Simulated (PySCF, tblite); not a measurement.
**C₂H₆Ge₂N₄: geometry, infrared bands and NMR shifts**

Aim: predict the infrared bands and NMR shifts of C₂H₆Ge₂N₄ (`N#[C][GeH]([C]#N)[NH][GeH2][NH2]`).

Computed with tblite 0.8.0 and PySCF 2.14.0, with density-fitted response routines of our own, on a single molecule in the gas phase. Atoms count from 0, in the outputs and in this text.

## (1) The starting structure

14 atoms, charge 0, multiplicity 1; geometry from: force field or distance geometry start.

Bonds of the start (Å): N0–C1 1.14, C1–Ge2 1.91, Ge2–C3 1.88, C3–N4 1.17, Ge2–N5 1.86, N5–Ge6 1.87, Ge6–N7 1.87, Ge2–H8 1.55, N5–H9 1.04, Ge6–H10 1.54, Ge6–H11 1.55, N7–H12 1.03, N7–H13 1.04.

## (2) Optimising the geometry with GFN2-xTB

The job: settings as JSON, then the geometry in Å.

```
{"job": {"kind": "relax", "xc": "GFN2-xTB", "basis": "xTB"}, "charge": 0, "multiplicity": 1}
N     -4.156900     1.133200    -0.332300
C     -3.129900     0.649900    -0.217700
Ge    -1.412700    -0.161000    -0.002500
C     -1.104600    -0.472300     1.825100
N     -0.909700    -0.678300     2.964300
N     -0.120100     0.990700    -0.683700
Ge     1.463700     0.011100    -0.842300
N      2.126000    -0.399800     0.861200
H     -1.394900    -1.502600    -0.780800
H     -0.412500     1.239000    -1.647600
H      2.512400     0.850100    -1.603400
H      1.190500    -1.303500    -1.623900
H      3.042900    -0.860500     0.726200
H      2.305100     0.503800     1.335300
```

Started as:

```console
$ OMP_NUM_THREADS=1 python probes_run.py task.json out
```

This one command runs all jobs of the session in turn.

The log of the run:

```text
step      E/eV     max force
  0    -619.53705    4.091
  1    -619.20293   13.255
  2    -619.68065    0.766
  3    -619.70913    0.560
  4    -619.71341    2.683
  5    -619.77134    0.529
  6    -619.78585    0.392
  7    -619.82611    0.521
  8    -619.84653    0.564
  9    -619.89336    0.527
 10    -619.91948    0.457
 11    -619.92851    0.278
 12    -619.93460    0.259
 13    -619.94239    0.306
 14    -619.95023    0.296
 15    -619.95593    0.216
 16    -619.95906    0.280
 17    -619.96138    0.149
 18    -619.96360    0.126
 19    -619.96621    0.135
 20    -619.96801    0.116
 21    -619.96977    0.107
 22    -619.97173    0.146
 23    -619.97431    0.164
 24    -619.97693    0.143
 25    -619.97897    0.130
 26    -619.98038    0.101
 27    -619.98171    0.119
 28    -619.98343    0.139
 29    -619.98555    0.109
 30    -619.98739    0.105
 31    -619.98858    0.135
 32    -619.98870    0.270
 33    -619.99048    0.118
 34    -619.99157    0.103
 35    -619.99344    0.075
 36    -619.99448    0.085
 37    -619.99568    0.212
 38    -619.99735    0.227
 39    -620.00055    0.138
 40    -620.00165    0.140
 41    -620.00209    0.100
 42    -620.00246    0.053
 43    -620.00263    0.036
 44    -620.00285    0.032
 45    -620.00300    0.048
 46    -620.00333    0.078
 47    -620.00363    0.067
 48    -620.00389    0.049
 49    -620.00403    0.033
 50    -620.00412    0.025
 51    -620.00421    0.031
 52    -620.00436    0.043
 53    -620.00457    0.039
 54    -620.00474    0.032
 55    -620.00483    0.025
 56    -620.00490    0.024
 57    -620.00501    0.032
 58    -620.00524    0.044
 59    -620.00561    0.052
 60    -620.00604    0.049
 61    -620.00641    0.048
 62    -620.00672    0.058
 63    -620.00706    0.061
 64    -620.00753    0.084
 65    -620.00805    0.068
 66    -620.00841    0.042
 67    -620.00855    0.026
 68    -620.00862    0.023
 69    -620.00874    0.038
 70    -620.00893    0.046
 71    -620.00917    0.051
 72    -620.00940    0.037
 73    -620.00959    0.031
 74    -620.00971    0.029
 75    -620.00982    0.024
 76    -620.00999    0.036
 77    -620.01028    0.042
 78    -620.01058    0.051
 79    -620.01081    0.044
 80    -620.01099    0.038
 81    -620.01113    0.035
 82    -620.01132    0.038
 83    -620.01164    0.068
 84    -620.01210    0.084
 85    -620.01254    0.088
 86    -620.01285    0.050
 87    -620.01305    0.096
 88    -620.01323    0.039
 89    -620.01349    0.101
 90    -620.01413    0.191
 91    -620.01469    0.191
 92    -620.01514    0.125
 93    -620.01542    0.049
 94    -620.01561    0.039
 95    -620.01578    0.059
 96    -620.01605    0.085
 97    -620.01647    0.176
 98    -620.01668    0.080
 99    -620.01747    0.204
100    -620.01804    0.205
101    -620.01886    0.121
102    -620.01914    0.068
103    -620.01929    0.030
104    -620.01937    0.051
105    -620.01946    0.064
106    -620.01957    0.028
107    -620.01980    0.051
108    -620.01996    0.061
109    -620.02016    0.047
110    -620.02029    0.036
111    -620.02039    0.029
112    -620.02047    0.042
113    -620.02060    0.046
114    -620.02082    0.037
115    -620.02113    0.046
116    -620.02142    0.049
117    -620.02163    0.058
118    -620.02176    0.096
119    -620.02192    0.055
120    -620.02216    0.044
121    -620.02246    0.104
122    -620.02276    0.121
123    -620.02301    0.083
124    -620.02313    0.031
125    -620.02321    0.024
126    -620.02328    0.029
127    -620.02336    0.038
128    -620.02343    0.037
129    -620.02348    0.027
130    -620.02352    0.044
131    -620.02356    0.030
132    -620.02360    0.017
133    -620.02361    0.011
134    -620.02362    0.013
135    -620.02364    0.015
136    -620.02366    0.013
137    -620.02369    0.014
138    -620.02373    0.018
139    -620.02380    0.025
140    -620.02390    0.036
141    -620.02400    0.028
142    -620.02407    0.027
143    -620.02411    0.016
144    -620.02413    0.023
145    -620.02416    0.014
146    -620.02418    0.011
147    -620.02420    0.010
```

Step by step: (not every step is listed) (the energy doesn't fall at every step)

| step | energy from step 0 (eV) | largest force (eV/Å) |
| --- | --- | --- |
| 0 | 0.0000 | 4.0906 |
| 1 | 0.3341 | 13.2548 |
| 2 | -0.1436 | 0.7656 |
| 3 | -0.1721 | 0.5595 |
| 4 | -0.1764 | 2.6828 |
| 5 | -0.2343 | 0.5287 |
| 6 | -0.2488 | 0.3924 |
| 7 | -0.2891 | 0.5209 |
| 8 | -0.3095 | 0.5637 |
| 21 | -0.4327 | 0.1066 |
| 34 | -0.4545 | 0.1033 |
| 47 | -0.4666 | 0.0669 |
| 60 | -0.4690 | 0.0486 |
| 73 | -0.4725 | 0.0312 |
| 86 | -0.4758 | 0.0504 |
| 99 | -0.4804 | 0.2041 |
| 112 | -0.4834 | 0.0420 |
| 125 | -0.4862 | 0.0245 |
| 138 | -0.4867 | 0.0181 |
| 142 | -0.4870 | 0.0267 |
| 143 | -0.4871 | 0.0158 |
| 144 | -0.4871 | 0.0229 |
| 145 | -0.4871 | 0.0140 |
| 146 | -0.4871 | 0.0112 |
| 147 | -0.4871 | 0.0098 |

Distances of close pairs at the start and the end, largest changes first:

| bond | before (Å) | after (Å) | change (Å) |
| --- | --- | --- | --- |
| Ge6–N7 | 1.873 | 1.803 | -0.070 |
| Ge2–N5 | 1.860 | 1.795 | -0.066 |
| Ge2–C3 | 1.879 | 1.935 | +0.056 |
| Ge6–H11 | 1.554 | 1.500 | -0.054 |
| Ge2–H8 | 1.551 | 1.499 | -0.052 |
| N5–Ge6 | 1.869 | 1.829 | -0.040 |
| Ge6–H10 | 1.544 | 1.513 | -0.031 |
| C3–N4 | 1.174 | 1.144 | -0.029 |

The end geometry stands in the next job.

## (3) Infrared spectrum with GFN2-xTB

The job: settings as JSON, then the geometry in Å.

```
{"job": {"kind": "ir", "xc": "GFN2-xTB", "basis": "xTB"}, "charge": 0, "multiplicity": 1}
N     -4.097509     0.902980    -0.618523
C     -3.080804     0.455541    -0.345522
Ge    -1.357829    -0.279421     0.099505
C     -1.176784    -0.000309     2.005980
N     -1.015067     0.183739     3.123929
N     -0.125029     0.631883    -0.834036
Ge     1.614529     0.106150    -1.043989
N      2.008848    -0.762772     0.486039
H     -1.287988    -1.751954    -0.171898
H     -0.344838     1.586365    -1.074124
H      2.370968     1.365920    -1.402422
H      1.713262    -0.927404    -2.126703
H      2.888713    -1.257660     0.527214
H      1.888850    -0.253531     1.352384
```

The log of the run:

```text
mode    cm-1     km/mol
  1      25.6      1.08
  2      32.7      2.32
  3      65.6      7.90
  4      75.4      7.57
  5      97.3      2.03
  6     119.7      9.81
  7     186.2     57.82
  8     231.0     51.44
  9     243.4     21.19
 10     252.1     11.75
 11     307.3      0.15
 12     329.3      2.18
 13     358.5      7.92
 14     435.3     21.66
 15     471.3     15.88
 16     471.9     77.16
 17     512.8      8.12
 18     560.0    280.15
 19     604.1     44.62
 20     622.3     21.35
 21     659.1    285.84
 22     669.3    245.10
 23     676.1     56.42
 24     743.4    275.13
 25     800.3    109.59
 26     822.4     92.73
 27    1088.1    129.07
 28    1487.4     44.92
 29    1885.1    382.79
 30    1987.0     31.24
 31    1995.9    659.56
 32    2333.4     37.91
 33    2341.1     26.35
 34    3406.9      2.26
 35    3431.8      0.99
 36    3444.1      0.29
```

The strongest bands and the atoms that carry them (share of the mass-weighted mode):

| cm⁻¹ | km/mol | atoms |
| --- | --- | --- |
| 560 | 280.1 | N7 29 %, H13 18 %, N5 16 %, H12 15 % |
| 659 | 285.8 | H8 37 %, H10 28 %, N5 18 % |
| 669 | 245.1 | N7 29 %, H13 15 %, H10 14 %, H8 14 % |
| 743 | 275.1 | N5 49 %, H10 10 %, H12 10 % |
| 800 | 109.6 | H13 25 %, H12 20 %, H11 18 %, H10 15 % |
| 1088 | 129.1 | H9 87 %, N5 11 % |
| 1885 | 382.8 | H10 96 % |
| 1996 | 659.6 | H11 56 %, H8 41 % |

## (4) NMR shieldings: PBE0/pcSseg-1

Settings changed since step 3:

```diff
@@ -1,2 +1,2 @@
-{"job": {"kind": "ir", "xc": "GFN2-xTB", "basis": "xTB"}, "charge": 0, "multiplicity": 1}
+{"job": {"kind": "nmr", "xc": "PBE0", "basis": "pcSseg-1"}, "charge": 0, "multiplicity": 1}
 N     -4.097509     0.902980    -0.618523
```

Method: GIAO PBE0/pcSseg-1 NMR shielding, non-relativistic, gas phase.

The log of the run:

```text
coarse grid: 60504 points
cycle   1  E = -4451.2873712976  dE = -3.969e-01  |g| = 1.423e+00  |ddm| = 3.899e+00
cycle   2  E = -4450.8583177715  dE =  4.291e-01  |g| = 1.975e+00  |ddm| = 1.816e+00
cycle   3  E = -4451.4160205278  dE = -5.577e-01  |g| = 6.232e-01  |ddm| = 1.390e+00
cycle   4  E = -4451.4949224918  dE = -7.890e-02  |g| = 1.350e-01  |ddm| = 3.625e-01
cycle   5  E = -4451.4977960938  dE = -2.874e-03  |g| = 4.984e-02  |ddm| = 1.067e-01
cycle   6  E = -4451.4983103756  dE = -5.143e-04  |g| = 6.777e-03  |ddm| = 4.058e-02
cycle   7  E = -4451.4983165001  dE = -6.124e-06  |g| = 3.356e-03  |ddm| = 7.087e-03
cycle   8  E = -4451.4983186935  dE = -2.193e-06  |g| = 7.853e-04  |ddm| = 2.740e-03
final grid: 124696 points
cycle   9  E = -4451.4983147066  dE =  1.671e-07  |g| = 1.239e-03  |ddm| = 1.857e-03
cycle  10  E = -4451.4983138521  dE =  8.545e-07  |g| = 2.351e-03  |ddm| = 2.290e-03
cycle  11  E = -4451.4983150006  dE = -1.149e-06  |g| = 3.627e-04  |ddm| = 1.492e-03
cycle  12  E = -4451.4983150277  dE = -2.706e-08  |g| = 4.739e-05  |ddm| = 2.219e-04
cycle  13  E = -4451.4983150281  dE = -4.275e-10  |g| = 1.484e-05  |ddm| = 3.726e-05
converged SCF energy = -4451.4983150281

GIAO shielding tensors (ppm)
atom      isotropic    diamagn.    paramagn.     s11        s22        s33       span
  0 N      -94.787     336.112    -430.900   -302.087   -288.012    305.737    607.824
  1 C       67.207     262.299    -195.092    -47.768    -41.991    291.379    339.147
  2 Ge    1477.822    2753.795   -1275.972   1359.060   1434.013   1640.394    281.334
  3 C       63.861     265.205    -201.343    -54.196    -45.321    291.101    345.296
  4 N      -86.815     337.601    -424.416   -285.570   -274.467    299.593    585.163
  5 N      253.969     332.376     -78.407    210.104    269.628    282.175     72.071
  6 Ge    1350.292    2755.136   -1404.844   1273.024   1327.089   1450.763    177.739
  7 N      252.316     320.038     -67.722    212.121    253.823    291.004     78.882
  8 H       26.335      26.882      -0.547     19.856     21.622     37.527     17.671
  9 H       31.228      33.964      -2.736     20.733     28.760     44.191     23.458
 10 H       26.155      28.301      -2.147     19.180     20.817     38.468     19.288
 11 H       26.685      28.556      -1.871     19.980     21.246     38.829     18.849
 12 H       31.444      29.853       1.592     22.923     26.010     45.400     22.476
 13 H       30.978      33.667      -2.689     22.802     28.434     41.697     18.895
```

Wall time 2.1 min (1 thread of Intel Xeon at 2.50GHz, shared host); peak memory 0.93 GiB.

Shifts follow as δ = σ(reference) − σ, with reference shieldings (ppm) from runs at the same level and on the same kind of geometry: 1H TMS 31.72, 13C TMS 186.9, 15N NH3 267.7, 73Ge GeMe4 1331. The references are single molecules in the gas phase, so shifts against H2O, NH3, PH3, H3PO4 or CFCl3 are not on the usual liquid scales and can be off by tens of ppm. Atoms listed in one row are averaged.

| atoms | environment | σ (ppm) | δ (ppm) |
| --- | --- | --- | --- |
| C1, C3 | nitrile carbon | 65.5 | 121.4 |
| H8 | hydrogen on a germanium bonded to 2 C, N | 26.34 | 5.38 |
| H10, H11 | hydrogen on a germanium bonded to 2 N | 26.42 | 5.30 |
| H12, H13 | hydrogen on a nitrogen bonded to Ge | 31.21 | 0.51 |
| H9 | hydrogen on a nitrogen bonded to 2 Ge | 31.23 | 0.49 |
| N0, N4 | nitrile nitrogen | -90.8 | 358.5 |
| N7 | nitrogen bonded to Ge, 2 H | 252.3 | 15.4 |
| N5 | nitrogen bonded to 2 Ge, H | 254.0 | 13.8 |
| Ge6 | germanium bonded to 2 N, 2 H | 1350 | -19 |
| Ge2 | germanium bonded to 2 C, N, H | 1478 | -147 |

The run also stored atomic charges by several schemes (e):

| atoms | Mulliken | IAO | Hirshfeld | ESP fit |
| --- | --- | --- | --- | --- |
| N0, N4 | -0.22 | -0.18 | -0.19 | -0.39 |
| C1, C3 | -0.19 | -0.15 | -0.03 | 0.24 |
| Ge2 | 1.05 | 0.94 | 0.50 | 0.30 |
| N5 | -0.97 | -0.87 | -0.33 | -0.67 |
| Ge6 | 0.80 | 0.90 | 0.43 | 0.65 |
| N7 | -0.68 | -0.81 | -0.32 | -0.92 |

Mayer bond orders: N0–C1 2.96, C1–Ge2 0.78, Ge2–C3 0.73, C3–N4 2.95, Ge2–N5 0.94, N5–Ge6 0.80, Ge6–N7 0.96.

Orbitals, density, ELF and potential are computed afterwards from the orbital file.

Frontier orbitals at PBE0/pcSseg-1, with the share of their density that lies nearest to each atom:

| orbital | energy (eV) | lies on |
| --- | --- | --- |
| HOMO | -7.98 | N7 50 %; H10 13 %; N5 12 % |
| LUMO | -1.21 | C1, C3 about 15 % each; Ge2 15 %; N0, N4 about 14 % each |

ELF in a plane through or near 5 of the atoms.

Ten even steps from ' ' (0.00) to '@' (0.99):
```
                                                        
                                                        
                            ..--++==::                  
                            --##%%%%**::                
                          ..==**####**--..              
                  --++--    ==##%%%%##--..              
                ..%%@@@@    ++##++::##==..              
            ..--==@@@@@@..  ==##++####::                
            ..==**####++    ..==**##--    ..            
              ::++####--..--==::....--++**==--::..      
              ..--::....==##%%++....**##**##++++--..    
              ..::==++++##**::##--::##++++%%**%%##==    
              ::==..==::**##**##..  ==**%%++++@@%%++    
              ..--==--::--++**++..  ..==++##%%@@##--    
                ......    ..::..      ..::==++++::      
                                                        
                                                        
                                                        
                                                        
                                                        
```
The map spans 13.3 Å across and 10.9 Å up, centred on the molecule. Atoms in the plane (x, y in Å): N0 (4.1, -1.2), C3 (1.4, 1.8), N5 (0.1, -1.0), Ge6 (-1.7, -0.9), H13 (-1.7, 1.5).

On the surface of density 0.002 e/bohr³ the electrostatic potential runs from -1.56 V near N4 to 1.99 V near H9.

## (5) Summary of results

```
                                                               quantity                       value
                              strongest single infrared mode (GFN2-xTB)       1996 cm⁻¹, 660 km/mol
                                           zero-point energy (GFN2-xTB)               48.3 kcal/mol
13C shifts against TMS (PBE0/pcSseg-1, means over atoms taken as alike)                   121.4 ppm
 1H shifts against TMS (PBE0/pcSseg-1, means over atoms taken as alike)  5.38, 5.30, 0.51, 0.49 ppm
15N shifts against NH3 (PBE0/pcSseg-1, means over atoms taken as alike)       358.5, 15.4, 13.8 ppm
                              73Ge shifts against GeMe4 (PBE0/pcSseg-1)               -19, -147 ppm
                                  surface potential, least and greatest          -1.56 V and 1.99 V
```

Over 147 steps the energy fell by 0.487 eV; of the close pairs, Ge6–N7 changed most, 1.873 to 1.803 Å. All 36 modes are real, so the xTB geometry is a minimum. The strongest single mode, at 1996 cm⁻¹, moves mainly H11 and H8. GFN2-xTB is a fitted tight-binding method: band positions and strengths are rough. Its intensities can rank the bands wrongly. At PBE0/pcSseg-1: The largest span, 596 ppm, is at N0, N4, where the paramagnetic term is -428 ppm. At PBE0/pcSseg-1, counted by nearest atom on the grid, the HOMO lies on N7 50 %; H10 13 %, the LUMO on C1, C3 about 15 % each; Ge2 15 %. Spin-orbit coupling is left out, which matters for shieldings and couplings at and beside the heavy atoms.
